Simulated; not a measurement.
**Sn2O3: a trial structure relaxed**

Aim: relax a trial structure of Sn2O3 and see where it ends.

Computed with an electronic-structure code (DFT PBE, scalar-relativistic, plane waves, PAW, unless a step's input says otherwise).

1 further run of the same task is left out (it didn't finish).

## (1) Starting point

The structure is orthorhombic, space group Cmmm (No. 65). The conventional cell has a = 5.085 Å, b = 7.252 Å, c = 4.393 Å, α = 90.00°, β = 90.00°, γ = 90.00°. Sn (site symmetry m2m) is surrounded by 1 O at 1.89 Å. O (site symmetry m2m) is surrounded by 1 O at 1.45 Å. O (site symmetry mmm) is surrounded by 2 Sn at 1.89 Å.

Structure file:

```cif
data_structure
_symmetry_space_group_name_H-M 'Cmmm'
_symmetry_Int_Tables_number 65
_cell_length_a 5.0847
_cell_length_b 7.2523
_cell_length_c 4.3929
_cell_angle_alpha 90.000
_cell_angle_beta 90.000
_cell_angle_gamma 90.000
_cell_volume 161.99
loop_
_atom_site_label
_atom_site_type_symbol
_atom_site_symmetry_multiplicity
_atom_site_Wyckoff_symbol
_atom_site_fract_x
_atom_site_fract_y
_atom_site_fract_z
_atom_site_occupancy
Sn1 Sn 4 i 0.50000 0.76076 0.00000 1
O1 O 4 j 0.50000 0.59989 0.50000 1
O2 O 2 a 0.00000 0.00000 0.00000 1
```

Recipe of the guess: random cell by space group and Wyckoff sites (Cmmm, No. 65). Its size is a rough estimate.

## (2) The guess as it stands, on a coarse mesh

input.yaml reads:

```yaml
crystal:
  lattice:
    - [2.54233999, -3.62612977, 0.0]
    - [2.54233999, 3.62612977, 0.0]
    - [0.0, 0.0, 4.39289947]
  atoms:
    - { symbol: Sn, position: [0.73923599, 0.26076401, 0.0] }
    - { symbol: Sn, position: [0.26076401, 0.73923599, 0.0] }
    - { symbol: O, position: [0.90011014, 0.09988986, 0.5] }
    - { symbol: O, position: [0.09988986, 0.90011014, 0.5] }
    - { symbol: O, position: [0.0, 0.0, 0.0] }
basis:
  ecutwfc: 420
kpoints:
  mp_grid: { grid: [4, 4, 4] }
hamiltonian:
  xc: pbe
scf:
  occupations: { method: gaussian, width: 0.1 }
  lower_state_search: "off"
output:
  forces: true
  stress: true
  eigenvalues: true
```

Launch:

```console
> dft run input.yaml --threads 1 --pin off --max-ram 2560MiB --backend cpu --events-out ev --progress --plain --runs-dir out
```

What it wrote, cut to the lines that bear on the results:

```text
Warning: RAYON_NUM_THREADS=1 ignored (pool sized by the plan → 1); use --threads N
[...]
Pseudopotentials: kind: paw
Pseudopotential: Sn, paw, valence charge 14, recommended cutoff 420 eV (normal), Sn.paw
Pseudopotential: O, paw, valence charge 6, recommended cutoff 420 eV (normal), O.paw
Functional definition: PBE
[...]
Crystal: 5 atoms, lattice volume = 80.995 Å³
Basis set: ecut = 420 eV, 1607 PW (Γ), exchange–correlation on 60×60×60 points (8 copies of the dense FFT grid, shifted against one another)
Bands: 28, of which v1, the nominal top of the filled ones, is band 23 counted from 1 (22 counted from 0)
Symmetry: 8 space group operations
Space group: Cmmm (ITA 65), of the structure as read, at distance tolerance 4.3e-5 Å
[...]
SCF converged after 8 iterations
Free energy (F): -13741.777863 eV
[...]
E sigma→0 (E₀):  -13741.765872 eV
Entropy (-TS):   -0.023981 eV (-4.796 meV/atom)
Fermi energy:    8.454402 eV
[...]
--- Forces (eV/Å), atoms counted from 1 ---
  atom   1  Sn    -0.00000000     0.53365291     0.00000000
  atom   2  Sn     0.00000000    -0.53365291     0.00000000
  atom   3  O      0.00000000     0.45012978     0.00000000
  atom   4  O     -0.00000000    -0.45012978     0.00000000
  atom   5  O     -0.00000000    -0.00000000     0.00000000
[...]
--- Stress (GPa, compression-positive) ---
       35.863880       0.000000       0.000000
        0.000000      13.545075       0.000000
        0.000000       0.000000      16.133603
  P = ⅓ Tr σ = 21.8475 GPa (218.475 kbar)
--- Band table (eV; the first three rows and the last of 21) ---
[...]
```

It took 3 s on 1 thread of Arm Neoverse V1, shared host; peak memory 0.32 GiB.

From the probe: pressure 21.8 GPa, largest force 0.53 eV/Å, gap on this mesh none (metal). A cheap, loose relaxation comes first.

(Continued in part 2 of 3.)
